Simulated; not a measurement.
# B3I: candidate structures, part 4 of 4

Which of 2 starting structures gives the lowest energy for B3I? Each is relaxed alike.

DFT PBE, scalar-relativistic, plane waves, PAW. The steps go on from the part before.

## 11. Second relaxation (candidate B)

input.yaml

```yaml
crystal:
  lattice:
    - [3.7771604151, 0.0, 0.0]
    - [0.0, 3.7771604151, 0.0]
    - [0.0, 0.0, 3.7771604151]
  atoms:
    - { symbol: B, position: [0.0, 0.5, 0.5] }
    - { symbol: B, position: [0.5, 0.0, 0.5] }
    - { symbol: B, position: [0.5, 0.5, 0.0] }
    - { symbol: I, position: [0.0, 0.0, 0.0] }
basis:
  ecutwfc: 420
kpoints:
  mp_grid: { grid: [12, 12, 12] }
hamiltonian:
  xc: pbe
scf:
  occupations: { method: gaussian, width: 0.1 }
output:
  forces: true
  stress: true
  eigenvalues: true
  write_density: true
  write_potential: true
  elf: true
  volumetric_format: npy
relax:
  adjacent_minimum: "off"
  f_tol: 0.01
  max_steps: 80
  cell: { stress_tol: 0.05 }
```

The run is started by

```bash
$ dft run input.yaml --threads 1 --pin off --max-ram 2560MiB --backend cpu --events-out ev --progress --plain --runs-dir out
```

The program printed, cut to the lines that bear on the results:

```text
Warning: RAYON_NUM_THREADS=1 ignored (pool sized by the plan → 1); use --threads N
[...]
Pseudopotentials: kind: paw
Pseudopotential: B, paw, valence charge 3, recommended cutoff 420 eV (normal), B.paw
Pseudopotential: I, paw, valence charge 17, recommended cutoff 420 eV (normal), I.paw
Functional definition: PBE
[...]
Crystal: 4 atoms, lattice volume = 53.889 Å³
[...]
--- Relaxed structure (1 steps of the walk, 1 accepted, 1 SCFs on fresh bases) ---
  F+E_penalty+E_count = -7969.56520059 eV   max|allowed force component| = 7.971e-31 eV/Å   (the final SCF, on the basis selected at the relaxed cell)
  cell:  # Å, volume = 53.8885 Å³
    - [3.7771604151, 0.0, 0.0]
    - [0.0, 3.7771604151, 0.0]
    - [0.0, 0.0, 3.7771604151]
  atoms:
    - { symbol: B, position: [0.0, 0.5, 0.5] }
    - { symbol: B, position: [0.5, 0.0, 0.5] }
    - { symbol: B, position: [0.5, 0.5, 0.0] }
    - { symbol: I, position: [0.0, 0.0, 0.0] }
```

Run time: 9.8 s. Hardware: 1 thread of Arm Neoverse V2, shared host; peak memory 0.36 GiB.

Relaxation path:

```
step  E - E(step 1) (eV/cell)  largest force component (eV/Å)  pressure (GPa)  volume (Å³)
   1                   0.0000                          0.0000           -0.03        53.89
   2                   0.0000                          0.0000           -0.03        53.89
```

Step 1 is the start. Step 2 repeats the geometry before it on a plane-wave basis chosen anew for that cell, so its energy need not be comparable with the rows above.

|  | before | after | change |
| --- | --- | --- | --- |
| a (Å) | 3.777 | 3.777 | 0.0 % |
| b (Å) | 3.777 | 3.777 | 0.0 % |
| c (Å) | 3.777 | 3.777 | 0.0 % |
| volume (Å³/atom) | 13.47 | 13.47 | 0.0 % |
| shortest distance (Å) | 2.671 | 2.671 | 0.0 % |
| space group (0.01 Å) | Pm-3m | Pm-3m | same |

The run keeps the 48 symmetry operations of the start, so it could not have lowered the symmetry.

Density in a lattice plane of the grid's cell (edges 3.78 and 3.78 Å, at 0.000 of the third edge), which holds B and I.

Ten even steps from ' ' (0.11 e/Å³) to '@' (19.02 e/Å³):
```
%%%%**--..                              ..--**%%
++++--::                                  ::--++
::::..                                      ..::
                                                
                                                
                                                
                                                
                                                
                                                
                                                
                                                
                                                
                                                
                                                
                                                
                                                
::::..                                      ..::
++++--::                                  ::--++
%%%%**--..                              ..--**%%
@@@@**==..                              ..==**@@
```
Columns run along the first of these edges and rows up along the second, over one cell in 24 and 20 even steps from the bottom left corner. Atoms in the plane (fractional): B at (0.50, 0.50), I at (0.00, 0.00).

ELF in the same plane.

Ten even steps from '0' (0.01) to '9' (0.79):
```
433467765311011356776433
334577765321112356777543
556777654322222345677765
777776654444444445667777
777666555677777655566677
666555567899999876555566
444444578998889987544444
222234689975457998643222
111234799741114799743211
001135798620002689753110
111234799741114799743211
222234689975457998643222
444444578998889987544444
666555567899999876555566
777666555677777655566677
777776654444444445667777
556777654322222345677765
334577765321112356777543
433467765311011356776433
953467765311011356776435
```
Columns run along the first of these edges and rows up along the second, over one cell in 24 and 20 even steps from the bottom left corner. Atoms in the plane (fractional): B at (0.50, 0.50), I at (0.00, 0.00).

Both are smooth fields of the valence electrons: close to the nuclei they are not physical.

Maxima of ELF outside the ion cores: 0.78 in the shell around B, 0.7 Å from B; 0.60 in the shell around I, 0.8 Å from I.

## 12. Variant: lower_state_search standard

Changes to input.yaml since step 11:

```diff
@@ -18,14 +18,6 @@
   occupations: { method: gaussian, width: 0.1 }
+  lower_state_search: standard
 output:
   forces: true
+  eigenvalues: true
   stress: true
-  eigenvalues: true
-  write_density: true
-  write_potential: true
-  elf: true
-  volumetric_format: npy
-relax:
-  adjacent_minimum: "off"
-  f_tol: 0.01
-  max_steps: 80
-  cell: { stress_tol: 0.05 }
```

The run is started by

```bash
$ dft run input.yaml --threads 1 --pin off --max-ram 2560MiB --backend cpu --events-out ev --progress --plain --runs-dir out
```

The program printed, cut to the lines that bear on the results:

```text
Warning: RAYON_NUM_THREADS=1 ignored (pool sized by the plan → 1); use --threads N
[...]
[... 4 set-up lines as earlier in the session ...]
[...]
Crystal: 4 atoms, lattice volume = 53.889 Å³
[...]
  atom   4  I     -0.00000000     0.00000000     0.00000000
[...]
--- Stress (GPa, compression-positive) ---
       -0.034832       0.000000      -0.000000
       -0.000000      -0.034832       0.000000
        0.000000       0.000000      -0.034832
  P = ⅓ Tr σ = -0.0348 GPa (-0.348 kbar)
--- Band table (eV; the first three rows and the last of 84) ---
  k-point 0: bands = ["-36.7099", "-36.7099", "-36.7018", "-36.7018", "-36.7018", "-5.9988", "4.2634", "4.7084", "4.7084", "4.7084", "7.3254", "7.3254", "12.7009", "12.7009", "12.7009", "12.8070", "12.8070"]
[...]
```

It took 4 s on 1 thread of Arm Neoverse V2, shared host; peak memory 0.34 GiB.

| run | ending | energy change | pressure (GPa) | gap (eV) | force (eV/Å) | cycles | time |
| --- | --- | --- | --- | --- | --- | --- | --- |
| step 11 | converged | 0 | 0.0 | 0.00 | 0.00 | - | 9.8 s |
| variant | converged | 0.0 meV/atom | 0.0 | 0.00 | 0.00 | 7 | 4 s |

The changed input (search for lower states) leaves the energy the same to the digits printed.

## 13. Ranking

The summary covers parts 1 to 4.

Formation energies count from the elements, computed with the same settings in runs not shown here.

| candidate | start | space group at the end | atoms | volume (Å³/atom) | energy above the lowest (meV/atom) | gap on the mesh (eV) | formation energy (eV/atom) |
| --- | --- | --- | --- | --- | --- | --- | --- |
| B | Cu3Au (L1_2) type (Pm-3m, No. 221) | Pm-3m | 4 | 13.47 | 0.0 | 0.00 | +2.773 |
| A | anti-ReO3 type (Pm-3m, No. 221) | Pm-3m | 4 | 23.98 | 730.1 | 0.00 | +3.503 |

What this shows: The lowest is B, in Pm-3m; A follows 730 meV/atom higher. The ranking holds among these candidates alone. The lowest formation energy here, +2.77 eV/atom, is positive, so the elements lie lower than the structures tried; another structure of the compound can lie lower. Spin-orbit coupling is left out for I. Spin polarisation is off in the runs that give these values; a magnetic solution could lie lower.
